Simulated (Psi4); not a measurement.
# CH2Se (methaneselone) at MP2/6-31G(d) (Cholesky decomposition, density fitting for correlation, spherical functions, cholesky tolerance 0.001, sweep point 6)

Aim: the vertical ionisation energy of CH2Se (methaneselone) at MP2/6-31G* (Cholesky decomposition, density fitting for correlation, spherical functions, cholesky tolerance 0.001, sweep point 6), from 2 runs. 

Program for the calculation: Psi4 1.11.

12 further runs of the same task are left out: 2 for a known fault of the program, 8 that didn't finish, 2 set aside as unsound or not needed.

## 1. Starting point

The species is CH2Se (4 atoms), meant as a singlet with charge 0. SMILES: `C=[Se]`. The shape is that of a PBE0-D4/def2-TZVP optimisation.

Bond lengths: C1–Se2 1.741 Å, C1–H3 1.087 Å, C1–H4 1.087 Å. Angles: Se2–C1–H3 121.8°, Se2–C1–H4 121.8°, H3–C1–H4 116.4°.

## 2. A single-point energy at MP2/6-31G(d) (Cholesky decomposition, density fitting for correlation, spherical functions, cholesky tolerance 0.001, sweep point 6)

job.inp

```
memory 1.6 GB

molecule {
  C     -0.129440    -0.027430    -0.068180
  Se     1.384110     0.293380     0.729180
  H     -0.586530    -1.013730    -0.053570
  H     -0.668140     0.747780    -0.607410
  symmetry c1
}

set basis 6-31G*
set puream true
set scf_type cd
set num_frozen_docc 10
set cholesky_tolerance 0.001

e, wfn = energy('mp2', return_wfn=True)
print_variables()
```

Started as:

```console
$ psi4 job.inp job.out -n 1
```

job.out:

```text
[...]
  Running in c1 symmetry.
[...]
  Nuclear repulsion =   82.595050733865449
[...]
  Multiplicity = 1
[...]
  Nalpha       = 21
  Nbeta        = 21
[...]
    Number of basis functions: 50
[...]
   @RHF iter   1: -2437.99316246072613   -2.82711e+00   3.38468e-02 DIIS/ADIIS
[...]
   @RHF iter  12: -2438.51963769655777   -9.09495e-13   8.54681e-09 DIIS
[...]
    Orbital Energies [Eh]
    ---------------------
    Doubly Occupied:
       1A   -460.826263     2A    -60.661638     3A    -54.267779
       4A    -54.267210     5A    -54.266015     6A    -11.320561
       7A     -8.916046     8A     -6.648871     9A     -6.648133
      10A     -6.639349    11A     -2.617455    12A     -2.615954
      13A     -2.606493    14A     -2.605750    15A     -2.602811
      16A     -1.026187    17A     -0.799985    18A     -0.639019
      19A     -0.512998    20A     -0.388022    21A     -0.328203
[...]
  @RHF Final Energy: -2438.51963769655777
   => Energetics <=
    Nuclear Repulsion Energy =             82.5950507338654489
    One-Electron Energy =               -3559.8198929533991759
    Two-Electron Energy =                1038.7052045229759187
    Total Energy =                      -2438.5196376965577656
[...]
 Multipole Moments:
 ------------------------------------------------------------------------------------
     Multipole            Electronic (a.u.)      Nuclear  (a.u.)        Total (a.u.)
 ------------------------------------------------------------------------------------
 L = 1.  Multiply by 2.5417464519 to convert [e a0] to [Debye]
 Dipole X            :          5.2528328           -5.9909817           -0.7381490
 Dipole Y            :          1.1137729           -1.2698650           -0.1560921
 Dipole Z            :          2.7683966           -3.1561600           -0.3877634
 Magnitude           :                                                    0.8482860
[...]
```

Wall time 3.6 s (1 thread of Intel Xeon at 2.70GHz, shared host); peak memory 0.21 GiB.

## 3. The doublet cation

job.inp

```
memory 1.6 GB

molecule mol {
  1 2
  C     -0.129440    -0.027430    -0.068180
  Se     1.384110     0.293380     0.729180
  H     -0.586530    -1.013730    -0.053570
  H     -0.668140     0.747780    -0.607410
  symmetry c1
}

set basis 6-31G*
set reference uhf
set puream true
set scf_type cd
set num_frozen_docc 10
set cholesky_tolerance 0.001
set maxiter 100
set soscf true
set soscf_start_convergence 0.001

e = energy("mp2")
print_variables()
```

Started as:

```console
$ psi4 -i job.inp -o job.out -n 1
```

job.out:

```text
[...]
  Running in c1 symmetry.
[...]
  Nuclear repulsion =   82.595050733865449
[...]
  Multiplicity = 2
[...]
  Nalpha       = 21
  Nbeta        = 20
[...]
    Number of basis functions: 50
[...]
   @UHF iter   1: -2437.76626114500323   -2.60020e+00   3.28189e-02 ADIIS/DIIS
[...]
   @UHF iter  16: -2438.24032134878462   -2.72848e-12   6.79603e-09 SOSCF, nmicro=conv
[...]
   @S^2 Observed:                1.144795953E+00
[...]
    Orbital Energies [Eh]
    ---------------------
    Alpha Occupied:
       1A   -461.173430     2A    -61.006078     3A    -54.615297
       4A    -54.613119     5A    -54.609995     6A    -11.550618
       7A     -9.264984     8A     -7.001529     9A     -6.995443
      10A     -6.988593    11A     -2.958790    12A     -2.958189
      13A     -2.956006    14A     -2.954138    15A     -2.952037
      16A     -1.327729    17A     -1.083801    18A     -0.889685
      19A     -0.803636    20A     -0.713514    21A     -0.697419
    Alpha Virtual:
      22A     -0.155016    23A     -0.056758    24A      0.056563
      25A      0.065691    26A      0.102478    27A      0.164551
[...]
  @UHF Final Energy: -2438.24032134878462
   => Energetics <=
    Nuclear Repulsion Energy =             82.5950507338654489
    One-Electron Energy =               -3546.4166831466768599
    Two-Electron Energy =                1025.5813110640267496
    Total Energy =                      -2438.2403213487850735
  UHF NO Occupations:
  HONO-2 :   19  A 1.9953039
  HONO-1 :   20  A 1.7883272
[...]
 Multipole Moments:
 ------------------------------------------------------------------------------------
     Multipole            Electronic (a.u.)      Nuclear  (a.u.)        Total (a.u.)
 ------------------------------------------------------------------------------------
 L = 1.  Multiply by 2.5417464519 to convert [e a0] to [Debye]
 Dipole X            :          5.0947650           -5.9909817           -0.8962167
 Dipole Y            :          1.0800392           -1.2698650           -0.1898257
 Dipole Z            :          2.6847655           -3.1561600           -0.4713946
 Magnitude           :                                                    1.0302675
[...]
```

Run time: 4.8 s. Hardware: 1 thread of Intel Xeon at 2.70GHz, shared host; peak memory 0.21 GiB.

## 4. Outcome

Level: MP2/6-31G* (Cholesky decomposition, density fitting for correlation, spherical functions, cholesky tolerance 0.001, sweep point 6), 10 core orbitals frozen.

| quantity | value |
| --- | --- |
| singlet CH2Se: total energy | -2438.90613 Eh |
| singlet CH2Se: HOMO energy (Hartree–Fock orbitals) | -8.93 eV |
| singlet CH2Se: LUMO energy (Hartree–Fock orbitals) | 1.09 eV |
| singlet CH2Se: HOMO–LUMO gap (Hartree–Fock orbitals) | 10.03 eV |
| singlet CH2Se: correlation energy (10 core orbitals frozen) | -386.5 mEh |
| doublet cation: total energy | -2438.57935 Eh |
| doublet cation: HOMO energy (Hartree–Fock orbitals) (highest over α and β) | -18.47 eV |
| doublet cation: LUMO energy (Hartree–Fock orbitals) (lowest over α and β) | -6.84 eV |
| doublet cation: correlation energy (10 core orbitals frozen) | -339.0 mEh |
| doublet cation: ⟨S²⟩ of the reference determinant | 1.145 |
| vertical ionisation energy (to the doublet cation) | 8.892 eV |

In words: Removing an electron at fixed nuclei costs 8.89 eV (205 kcal/mol). ⟨S²⟩ (doublet cation) is 1.14 where a pure doublet has 0.75: the reference is spin-contaminated.
